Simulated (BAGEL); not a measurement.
# [CuN2H6]+ ([Cu(NH3)2]+): HF/6-31G(d) (density fitting with qzvpp-jkfit, spherical functions)

What is the energy change on altering one bond length of [CuN2H6]+ ([Cu(NH3)2]+) at HF/6-31G* (density fitting with qzvpp-jkfit, spherical functions)? 

The results are computed with BAGEL 1.2.2.

## Step 1: Starting point

The species is [CuN2H6]+ (9 atoms), meant as a singlet with charge +1. As SMILES, `[NH3]->[Cu+]<-[NH3]`. Geometry: a GFN2-xTB relaxation, a rough one for these elements and not checked as a minimum.

Bond lengths: Cu1–N2 1.978 Å, Cu1–N6 1.977 Å, N2–H3 1.019 Å, N2–H4 1.019 Å, N2–H5 1.019 Å, N6–H7 1.019 Å, N6–H8 1.019 Å, N6–H9 1.019 Å. Some angles: N2–Cu1–N6 180.0°, Cu1–N2–H3 111.2°, Cu1–N2–H4 111.2°, Cu1–N2–H5 111.1°, Cu1–N6–H7 111.2°, Cu1–N6–H8 111.3°, Cu1–N6–H9 111.1°, H3–N2–H4 107.7°, H3–N2–H5 107.8°, H4–N2–H5 107.7°.

## Step 2: The energy at HF/6-31G(d) (density fitting with qzvpp-jkfit, spherical functions)

The input, input.json:

```json
{ "bagel" : [

{
  "title" : "molecule",
  "basis" : "6-31gs.json",
  "df_basis" : "qzvpp-jkfit",
  "angstrom" : true,
  "geometry" : [
    { "atom" : "Cu", "xyz" : [    0.000660,    0.000040,   -0.000360 ] },
    { "atom" : "N", "xyz" : [   -0.003670,   -0.014020,    1.977500 ] },
    { "atom" : "H", "xyz" : [   -0.423780,    0.835600,    2.351190 ] },
    { "atom" : "H", "xyz" : [    0.943570,   -0.080720,    2.347120 ] },
    { "atom" : "H", "xyz" : [   -0.533340,   -0.806660,    2.337110 ] },
    { "atom" : "N", "xyz" : [    0.003580,    0.014010,   -1.977000 ] },
    { "atom" : "H", "xyz" : [   -0.945950,    0.017940,   -2.346910 ] },
    { "atom" : "H", "xyz" : [    0.478860,   -0.805970,   -2.351600 ] },
    { "atom" : "H", "xyz" : [    0.480060,    0.839770,   -2.337040 ] }
  ]
},
{
  "title" : "hf",
  "charge" : 1
},
{
  "title" : "print",
  "file" : "orbitals.molden",
  "orbitals" : true
}

]}
```

The basis set 6-31G* is read from a file made from the Basis Set Exchange's data (not shown).

Run with:

```sh
BAGEL_NUM_THREADS=1 BAGEL input.json > input.out
```

The program printed:

```text
* using 1 threads per process

  ===============================================================
  ===============================================================

  *** Geometry ***

  { "atom" : "Cu", "xyz" : [      0.001247,      0.000076,     -0.000680 ] },
  { "atom" : "N", "xyz" : [     -0.006935,     -0.026494,      3.736933 ] },
  { "atom" : "H", "xyz" : [     -0.800828,      1.579055,      4.443105 ] },
  { "atom" : "H", "xyz" : [      1.783089,     -0.152539,      4.435414 ] },
  { "atom" : "H", "xyz" : [     -1.007867,     -1.524366,      4.416498 ] },
  { "atom" : "N", "xyz" : [      0.006765,      0.026475,     -3.735989 ] },
  { "atom" : "H", "xyz" : [     -1.787586,      0.033902,     -4.435017 ] },
  { "atom" : "H", "xyz" : [      0.904914,     -1.523063,     -4.443880 ] },
  { "atom" : "H", "xyz" : [      0.907182,      1.586935,     -4.416366 ] },

  Number of auxiliary basis functions:      526

  Since a DF basis is specified, we compute 2- and 3-index integrals:
    o Being stored without compression. Storage requirement is 0.023 GB

  Number of basis functions:       74
  Number of electrons      :       49

    * METHOD: MOLECULE                             0.34

  *** RHF ***

  === Nuclear Repulsion ===
   181.3400431239

      * DIIS with orbital gradients will be used.

  === RHF iteration (6-31gs.json) ===
      0      -1750.40357237          0.03597136           0.07
      1      -1750.14287132          0.04717614           0.06
      2      -1750.87690146          0.00554576           0.06
      3      -1750.88922430          0.00151070           0.06
      4      -1750.89097582          0.00036679           0.06
      5      -1750.89128826          0.00016827           0.06
      6      -1750.89134278          0.00007240           0.06
      7      -1750.89135189          0.00002897           0.06
      8      -1750.89135337          0.00000490           0.08
      9      -1750.89135338          0.00000323           0.06
     10      -1750.89135339          0.00000049           0.06
     11      -1750.89135339          0.00000011           0.06
     12      -1750.89135339          0.00000008           0.06
     13      -1750.89135339          0.00000003           0.06
     14      -1750.89135339          0.00000001           0.06
    * SCF iteration converged.

    * Permanent dipole moment:
           (    0.000282,    -0.000065,     0.000958) a.u.

    * METHOD: HF                                   1.13

    * METHOD: PRINT                                0.02

  ===============================================================
```

Run time: 1.7 s. Hardware: 1 thread of AMD EPYC 7B13 (Zen 3), shared host; peak memory 0.12 GiB.

## Step 3: The distorted shape

The input, input.json:

```json
{ "bagel" : [

{
  "title" : "molecule",
  "basis" : "6-31gs.json",
  "df_basis" : "qzvpp-jkfit",
  "angstrom" : true,
  "geometry" : [
    { "atom" : "Cu", "xyz" : [       0.424390,       0.634143,      -0.288044 ] },
    { "atom" : "N", "xyz" : [       0.420060,       0.620083,       1.689816 ] },
    { "atom" : "H", "xyz" : [      -0.000050,       1.469703,       2.063506 ] },
    { "atom" : "H", "xyz" : [       1.367300,       0.553383,       2.059436 ] },
    { "atom" : "H", "xyz" : [      -0.533340,      -0.806660,       2.337110 ] },
    { "atom" : "N", "xyz" : [       0.427310,       0.648113,      -2.264684 ] },
    { "atom" : "H", "xyz" : [      -0.522220,       0.652043,      -2.634594 ] },
    { "atom" : "H", "xyz" : [       0.902590,      -0.171867,      -2.639284 ] },
    { "atom" : "H", "xyz" : [       0.903790,       1.473873,      -2.624724 ] }
  ]
},

{ "title" : "hf", "charge" : 1 },

{ "title" : "print", "file" : "orbitals.molden", "orbitals" : true }

]}
```

The basis set 6-31G* is read from a file made from the Basis Set Exchange's data (not shown).

Run with:

```sh
BAGEL_NUM_THREADS=1 BAGEL input.json > input.out
```

The program printed:

```text
* using 1 threads per process

  ===============================================================
  ===============================================================

  *** Geometry ***

  { "atom" : "Cu", "xyz" : [      0.801981,      1.198357,     -0.544324 ] },
  { "atom" : "N", "xyz" : [      0.793798,      1.171787,      3.193289 ] },
  { "atom" : "H", "xyz" : [     -0.000094,      2.777336,      3.899461 ] },
  { "atom" : "H", "xyz" : [      2.583823,      1.045742,      3.891770 ] },
  { "atom" : "H", "xyz" : [     -1.007867,     -1.524366,      4.416498 ] },
  { "atom" : "N", "xyz" : [      0.807499,      1.224756,     -4.279633 ] },
  { "atom" : "H", "xyz" : [     -0.986853,      1.232183,     -4.978661 ] },
  { "atom" : "H", "xyz" : [      1.705648,     -0.324782,     -4.987524 ] },
  { "atom" : "H", "xyz" : [      1.707916,      2.785216,     -4.960010 ] },

  Number of auxiliary basis functions:      526

  Since a DF basis is specified, we compute 2- and 3-index integrals:
    o Being stored without compression. Storage requirement is 0.023 GB

  Number of basis functions:       74
  Number of electrons      :       49

    * METHOD: MOLECULE                             0.31

  *** RHF ***

  === Nuclear Repulsion ===
   178.2326813526

      * DIIS with orbital gradients will be used.

  === RHF iteration (6-31gs.json) ===
      0      -1750.17302866          0.03724222           0.07
      1      -1747.24281071          0.08685309           0.06
      2      -1750.62334932          0.01525953           0.06
      3      -1750.70132144          0.00597905           0.06
      4      -1750.72192261          0.00217865           0.06
      5      -1750.72563929          0.00072639           0.06
      6      -1750.72637818          0.00036890           0.06
      7      -1750.72661397          0.00013293           0.06
      8      -1750.72665423          0.00008400           0.07
      9      -1750.72666494          0.00002866           0.06
     10      -1750.72666622          0.00001305           0.06
     11      -1750.72666631          0.00000610           0.06
     12      -1750.72666635          0.00000224           0.06
     13      -1750.72666635          0.00000124           0.06
     14      -1750.72666636          0.00000090           0.06
     15      -1750.72666636          0.00000042           0.06
     16      -1750.72666636          0.00000016           0.06
     17      -1750.72666636          0.00000010           0.06
     18      -1750.72666636          0.00000005           0.06
     19      -1750.72666636          0.00000002           0.06
     20      -1750.72666636          0.00000001           0.06
     21      -1750.72666636          0.00000001           0.06
    * SCF iteration converged.

    * Permanent dipole moment:
           (    0.153846,     0.229906,    -0.132581) a.u.

    * METHOD: HF                                   1.53

    * METHOD: PRINT                                0.02

  ===============================================================
```

Run time: 2.1 s. Hardware: 1 thread of AMD EPYC 7B13 (Zen 3), shared host; peak memory 0.12 GiB.

## Step 4: Outcome

Level: HF/6-31G* (density fitting with qzvpp-jkfit, spherical functions).

```
                                                         quantity           value
                                        first shape: total energy  -1750.89135 Eh
                                         first shape: HOMO energy       -14.35 eV
                                         first shape: LUMO energy        -1.59 eV
                                       first shape: HOMO–LUMO gap        12.76 eV
                                    distorted shape: total energy  -1750.72667 Eh
                                     distorted shape: HOMO energy       -14.18 eV
                                     distorted shape: LUMO energy        -3.99 eV
                                   distorted shape: HOMO–LUMO gap        10.19 eV
energy change with the N2–H5 bond stretched from 1.019 to 1.834 Å        4.481 eV
```

With the N2–H5 bond stretched from 1.019 to 1.834 Å the energy rises by 4.48 eV (103 kcal/mol). The first shape isn't relaxed at this level, so the change isn't measured from a minimum.
